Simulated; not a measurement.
# In2NO2: the cost of one run

Program: an electronic-structure code. Level of theory: DFT PBE+D3(BJ), scalar-relativistic, plane waves, PAW. These are calculated values, not measurements.

19 further runs of the same task are left out: 19 set aside as unsound or not needed.

## (1) Starting point

Symmetry: Cm, No. 8, monoclinic system. Conventional cell: a = 5.939 Å, b = 3.429 Å, c = 21.435 Å, α = 90.00°, β = 90.00°, γ = 90.00°. In (site symmetry m) is surrounded by 2 N at 1.99 Å and 3 O at 2.13 Å. Around In (site symmetry m) lie 3 O at 2.13 Å. Around O (site symmetry m) lie 1 N at 1.33 Å. O (site symmetry m) has 3 In at 2.13 Å as nearest neighbours. Around N (site symmetry m) lie 1 O at 1.33 Å.

As a file:

```xyz
5
Lattice="3.4291 0.0000 0.0000 -1.7145 2.9697 0.0000 0.0000 0.0000 21.4352" Properties=species:S:1:pos:R:3 pbc="T T T"
In    0.0000    0.0000    7.6368
In    0.0000    0.0000    4.7984
O     0.0000    1.9798    8.4352
O     0.0000    1.9798    4.0000
N     1.1430    1.3199    8.5952
```

This is the geometry of the first run shown, built on a cell relaxed beforehand with the same method.

## (2) The scan

Atoms count from 1 in the order of the input.

N is moved along a line over the surface and along the normal, above a rigid substrate.

- position of N5 along the long diagonal of the hexagonal surface cell, from above O3: 9 values from 0.00 to 5.28 Å, periodic
- height of N5 above the plane of O3: 8 values from −0.30 to 3.13 Å

Nothing else is relaxed. Points are written as (first, second).

## (3) Grid point (1.32 Å, 0.16 Å)

A dipole layer in the vacuum cancels the field that periodic copies would set up if the slab's two faces differ.

input.yaml

```yaml
crystal:
  lattice:
    - [3.4290737793, 0.0, 0.0]
    - [-1.7145368896, 2.9696650043, 0.0]
    - [0.0, 0.0, 21.4352055616]
  atoms:
    - { symbol: In, position: [0.0, 0.0, 0.3562722803] }
    - { symbol: In, position: [0.0, 0.0, 0.2238577085] }
    - { symbol: O, position: [0.3333333333, 0.6666666667, 0.3935210949] }
    - { symbol: O, position: [0.3333333333, 0.6666666667, 0.1866088939] }
    - { symbol: "N", position: [0.5555555556, 0.4444444444, 0.4009854506], spin: 3.0 }
basis:
  ecutwfc: 420
kpoints:
  mp_grid: { grid: [9, 9, 1] }
hamiltonian:
  xc: pbe
  pseudopotentials: { kind: paw, paw: { folder: soft_1 } }
  dispersion: d3bj
scf:
  occupations: { method: gaussian, width: 0.05 }
output:
  forces: true
  eigenvalues: true
  populations: true
magnetization:
  spin_polarized: true
efield:
  axis: 3
  dipole_correction: true
  ramp_width: 0.04
```

Command:

```sh
> dft run input.yaml --threads 1 --pin off --max-ram 3072MiB --backend cpu --events-out ev --progress --plain --runs-dir out
```

What time and memory should one allow on 1 thread of Intel Xeon Platinum 8259CL at 2.50GHz (Skylake/Cascade Lake), shared host?

About 48 s, with a peak of 0.58 GiB.
